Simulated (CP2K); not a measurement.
# A workflow on C3H6AsB (SMILES C#CB[AsH]C), part 2 of 2

CP2K 2026.2. The steps go on from the part before.

### Step 6. Energy and forces at PM3 (run 5)

The input, molecule.xyz:

```xyz
11

C     -0.056789     1.421695     2.925223
C      0.303141     0.869385     1.912353
B      0.703971     0.189025     0.644423
As    -0.323389    -1.384415    -0.053337
C     -0.336389    -0.849315    -1.969607
H     -0.361209     1.905345     3.808723
H      1.773400     0.584540     0.033660
H     -1.683439    -0.820765     0.269153
H     -0.573999     0.205365    -2.096747
H      0.648031    -1.038375    -2.397487
H     -1.065519    -1.442035    -2.521127
```

The input, job.inp:

```
&GLOBAL
 PROJECT job
 RUN_TYPE ENERGY_FORCE
 PRINT_LEVEL MEDIUM
&END GLOBAL

&FORCE_EVAL
 METHOD QS
 &DFT
  CHARGE 0
  MULTIPLICITY 1
  &QS
   METHOD PM3
   EPS_DEFAULT 1.0E-10
   &SE
    &COULOMB
     CUTOFF [angstrom] 50
     RC_RANGE [angstrom] 0
    &END COULOMB
    &EXCHANGE
     CUTOFF [angstrom] 50
     RC_RANGE [angstrom] 0
    &END EXCHANGE
   &END SE
  &END QS
  ! cluster boundary conditions
  &POISSON
   PERIODIC NONE
   POISSON_SOLVER ANALYTIC
  &END POISSON
  &SCF
   SCF_GUESS ATOMIC
   EPS_SCF 1.0E-06
   MAX_SCF 100
   ADDED_MOS 2
   &DIAGONALIZATION
    ALGORITHM STANDARD
   &END DIAGONALIZATION
   &MIXING
    METHOD DIRECT_P_MIXING
    ALPHA 0.4
   &END MIXING
  &END SCF
  ! extra output
  &PRINT
   &MOMENTS
    PERIODIC F
    REFERENCE COM
    MAX_MOMENT 1
   &END MOMENTS
   &MO ON
    ENERGIES T
    OCCUPATION_NUMBERS T
    NDIGITS 6
    &EACH
     QS_SCF 0
    &END EACH
    ADD_LAST NUMERIC
   &END MO
   &HIRSHFELD OFF
   &END HIRSHFELD
  &END PRINT
 &END DFT
 ! structure
 &SUBSYS
  &CELL
   ABC [angstrom] 13.5 13.3 16.3
   PERIODIC NONE
  &END CELL
  &TOPOLOGY
   COORD_FILE_NAME molecule.xyz
   COORD_FILE_FORMAT XYZ
   &CENTER_COORDINATES
   &END CENTER_COORDINATES
  &END TOPOLOGY
 &END SUBSYS
 &PRINT
  &FORCES ON
  &END FORCES
 &END PRINT
&END FORCE_EVAL
```

Launch:

```
$ OMP_NUM_THREADS=1 cp2k.psmp job.inp > job.out
```

What it wrote:

```text
CP2K| version string:                                       CP2K version 2026.2
[...]
 GLOBAL| Method name                                                        CP2K
[...]
 GLOBAL| Run type                                                   ENERGY_FORCE
[...]
                             - Atoms:                                         11
[...]
                             - Spherical basis functions:                     26
[...]
 Number of electrons:                                                         26
[...]
     1 P_Mix/Diag. 0.40E+00    0.0     0.84321610       -16.3594054994 -1.64E+01
[...]
    20 DIIS/Diag.  0.82E-07    0.0     0.00000030       -23.1161245030 -7.67E-13
  *** SCF run converged in    20 steps ***
  Core-core repulsion energy [eV]:                           1449.81585481426077
  Core Hamiltonian energy [eV]:                              -930.17996222168802
  Two-electron integral energy [eV]:                        -2297.31525943694442
  Electronic energy [eV]:                                   -2078.83759194016011
  Total energy [eV]:                                         -629.02173712589934
  Atomic reference energy [eV]:                               631.67946880661157
  Heat of formation [kcal/mol]:                                61.28875340331674
[...]
 SE_DIPOLE| Moment [Debye]          0.23023869      -0.90715790       0.00041544
 SE_DIPOLE| Derivative [a.u.]       0.00000000       0.00000000       0.00000000
 ENERGY| Total FORCE_EVAL ( QS ) energy [hartree]            -23.116124502956751
 FORCES| Atomic forces [hartree/bohr]
 FORCES|   Atom     x               y               z               |f|
 FORCES|      1  1.33678745E-02 -1.55949368E-02 -3.02974169E-02   3.66037648E-02
 FORCES|      2 -1.23750472E-02  6.77950249E-03  1.85554898E-02   2.33111486E-02
 FORCES|      3  2.54074171E-02  9.45140865E-03 -1.21546914E-02   2.97086265E-02
 FORCES|      4  1.11191958E-02  9.68695771E-03 -3.33981537E-03   1.51204508E-02
 FORCES|      5  7.56752311E-04 -9.83711518E-05  1.11231504E-03   1.34892390E-03
 FORCES|      6 -2.77738852E-03  4.13909971E-03  7.61065774E-03   9.09769996E-03
 FORCES|      7 -3.04025608E-02 -1.43581561E-02  1.40126765E-02   3.64256427E-02
 FORCES|      8 -4.76492884E-03  1.10406925E-03  1.87098831E-03   5.23680370E-03
 FORCES|      9 -3.19208668E-04 -7.87335715E-05 -5.66459297E-04   6.54957467E-04
 FORCES|     10  7.74707416E-04 -4.06719874E-04  1.32699569E-03   1.58949998E-03
 FORCES|     11 -7.86813123E-04 -6.24120344E-04  1.86925995E-03   2.12196462E-03
 FORCES| Sum    -5.55111512E-17 -4.16333634E-16  1.24900090E-16
 FORCES| Total atomic force                                       4.38195408E-16
[...]
```

Wall time 0.26 s (1 thread of Arm Neoverse V1, shared host).

### Step 7. Energy and gradient at PM3 (run 6)

The input, molecule.xyz:

```xyz
11

C     -0.154017     1.385736     2.980751
C      0.205913     0.833426     1.967881
B      0.606743     0.153066     0.699951
As    -0.420617    -1.420374     0.002191
C     -0.433617    -0.885274    -1.914079
H     -0.458437     1.869386     3.864251
H      1.773400     0.584540     0.033660
H     -1.780667    -0.856724     0.324681
H     -0.671227     0.169406    -2.041219
H      0.550803    -1.074334    -2.341959
H     -1.162747    -1.477994    -2.465599
```

The input, job.inp:

```
&FORCE_EVAL
 METHOD QUICKSTEP
 &DFT
  CHARGE 0
  MULTIPLICITY 1
  &QS
   METHOD PM3
   EPS_DEFAULT 1.0E-10
   &SE
    &COULOMB
     CUTOFF [angstrom] 50
     RC_RANGE [angstrom] 0
    &END
    &EXCHANGE
     CUTOFF [angstrom] 50
     RC_RANGE [angstrom] 0
    &END
   &END
  &END
  &POISSON
   PERIODIC NONE
   POISSON_SOLVER ANALYTIC
  &END
  &SCF
   SCF_GUESS ATOMIC
   EPS_SCF 1.0E-06
   MAX_SCF 100
   ADDED_MOS 2
   &DIAGONALIZATION
    ALGORITHM STANDARD
   &END
   &MIXING
    METHOD DIRECT_P_MIXING
    ALPHA 0.4
   &END
  &END
  &PRINT
   &MOMENTS
    PERIODIC F
    REFERENCE COM
    MAX_MOMENT 1
   &END
   &MO ON
    ENERGIES T
    OCCUPATION_NUMBERS T
    NDIGITS 6
    &EACH
     QS_SCF 0
    &END
    ADD_LAST NUMERIC
   &END
   &HIRSHFELD OFF
   &END
  &END
 &END
 &SUBSYS
  &CELL
   ABC [angstrom] 13.6 13.3 16.3
   PERIODIC NONE
  &END
  &TOPOLOGY
   COORD_FILE_NAME molecule.xyz
   COORD_FILE_FORMAT XYZ
   &CENTER_COORDINATES
   &END
  &END
 &END
 &PRINT
  &FORCES ON
  &END
 &END
&END
&GLOBAL
 PROJECT job
 RUN_TYPE ENERGY_FORCE
 PRINT_LEVEL MEDIUM
&END
```

Launch:

```
$ OMP_NUM_THREADS=1 cp2k.psmp -i job.inp > job.out 2>&1
```

What it wrote:

```text
CP2K| version string:                                       CP2K version 2026.2
[...]
 GLOBAL| Method name                                                        CP2K
[...]
 GLOBAL| Run type                                                   ENERGY_FORCE
[...]
                             - Atoms:                                         11
[...]
                             - Spherical basis functions:                     26
[...]
 Number of electrons:                                                         26
[...]
     1 P_Mix/Diag. 0.40E+00    0.0     0.84315729       -16.3794212632 -1.64E+01
[...]
    20 DIIS/Diag.  0.21E-06    0.0     0.00000060       -23.1056242199 -1.66E-12
  *** SCF run converged in    20 steps ***
  Core-core repulsion energy [eV]:                           1446.10422265942975
  Core Hamiltonian energy [eV]:                              -929.67406412951118
  Two-electron integral energy [eV]:                        -2290.33233684630568
  Electronic energy [eV]:                                   -2074.84023255266402
  Total energy [eV]:                                         -628.73600989323427
  Atomic reference energy [eV]:                               631.67946880661157
  Heat of formation [kcal/mol]:                                67.87778044111187
[...]
 SE_DIPOLE| Moment [Debye]          0.27294372      -0.90878404      -0.04447360
 SE_DIPOLE| Derivative [a.u.]       0.00000000       0.00000000       0.00000000
 ENERGY| Total FORCE_EVAL ( QS ) energy [hartree]            -23.105624219907590
 FORCES| Atomic forces [hartree/bohr]
 FORCES|   Atom     x               y               z               |f|
 FORCES|      1  1.33175542E-02 -1.55340672E-02 -3.01726506E-02   3.64561838E-02
 FORCES|      2 -1.13737553E-02  6.72106491E-03  1.74506850E-02   2.18874720E-02
 FORCES|      3  4.14595949E-02  1.51618216E-02 -2.16487033E-02   4.91675218E-02
 FORCES|      4  1.10133906E-02  9.36638527E-03 -3.44848863E-03   1.48632439E-02
 FORCES|      5  7.69229455E-04 -5.79696165E-05  1.12728397E-03   1.36595885E-03
 FORCES|      6 -2.78262398E-03  4.15200746E-03  7.63054539E-03   9.12180821E-03
 FORCES|      7 -4.72783126E-02 -1.98309345E-02  2.45517267E-02   5.68444552E-02
 FORCES|      8 -4.80965926E-03  1.12121281E-03  1.86773506E-03   5.27999760E-03
 FORCES|      9 -3.17451205E-04 -7.11223294E-05 -5.64655857E-04   6.51667008E-04
 FORCES|     10  7.90340672E-04 -4.05109957E-04  1.33453227E-03   1.60303738E-03
 FORCES|     11 -7.88307554E-04 -6.23288441E-04  1.87199000E-03   2.12467970E-03
 FORCES| Sum     2.35922393E-16 -3.26128013E-16  8.88178420E-16
 FORCES| Total atomic force                                       9.75130638E-16
[...]
```

It took 0.28 s on 1 thread of Arm Neoverse V1, shared host.

### Step 8. What came out

This closing draws on all 2 parts.

| quantity | value |
| --- | --- |
| run 1, PM3: total energy | -23.10978 Eh |
| run 1, PM3: dipole moment | 0.92 D |
| run 1, PM3: HOMO energy | -9.38 eV |
| run 1, PM3: LUMO energy | -0.40 eV |
| run 1, PM3: HOMO–LUMO gap | 8.98 eV |
| run 1, PM3: heat of formation at this unrelaxed shape | 65.3 kcal/mol |
| run 1, PM3: largest force on an atom | 5.353 eV/Å |
| run 2, PM3: total energy | -23.11758 Eh |
| run 2, PM3: HOMO–LUMO gap | 8.97 eV |
| run 2, PM3: heat of formation at this unrelaxed shape | 60.4 kcal/mol |
| run 2, PM3: largest force on an atom | 2.482 eV/Å |
| run 3, PM3: total energy | -23.12017 Eh |
| run 3, PM3: dipole moment | 0.93 D |
| run 3, PM3: LUMO energy | -0.41 eV |
| run 3, PM3: heat of formation at this unrelaxed shape | 58.7 kcal/mol |
| run 3, PM3: largest force on an atom | 1.889 eV/Å |
| run 4, PM3: total energy | -23.11929 Eh |
| run 4, PM3: heat of formation at this unrelaxed shape | 59.3 kcal/mol |
| run 4, PM3: largest force on an atom | 1.886 eV/Å |
| run 5, PM3: total energy | -23.11612 Eh |
| run 5, PM3: dipole moment | 0.94 D |
| run 5, PM3: HOMO–LUMO gap | 8.96 eV |
| run 5, PM3: heat of formation at this unrelaxed shape | 61.3 kcal/mol |
| run 5, PM3: largest force on an atom | 1.882 eV/Å |
| run 6, PM3: total energy | -23.10562 Eh |
| run 6, PM3: dipole moment | 0.95 D |
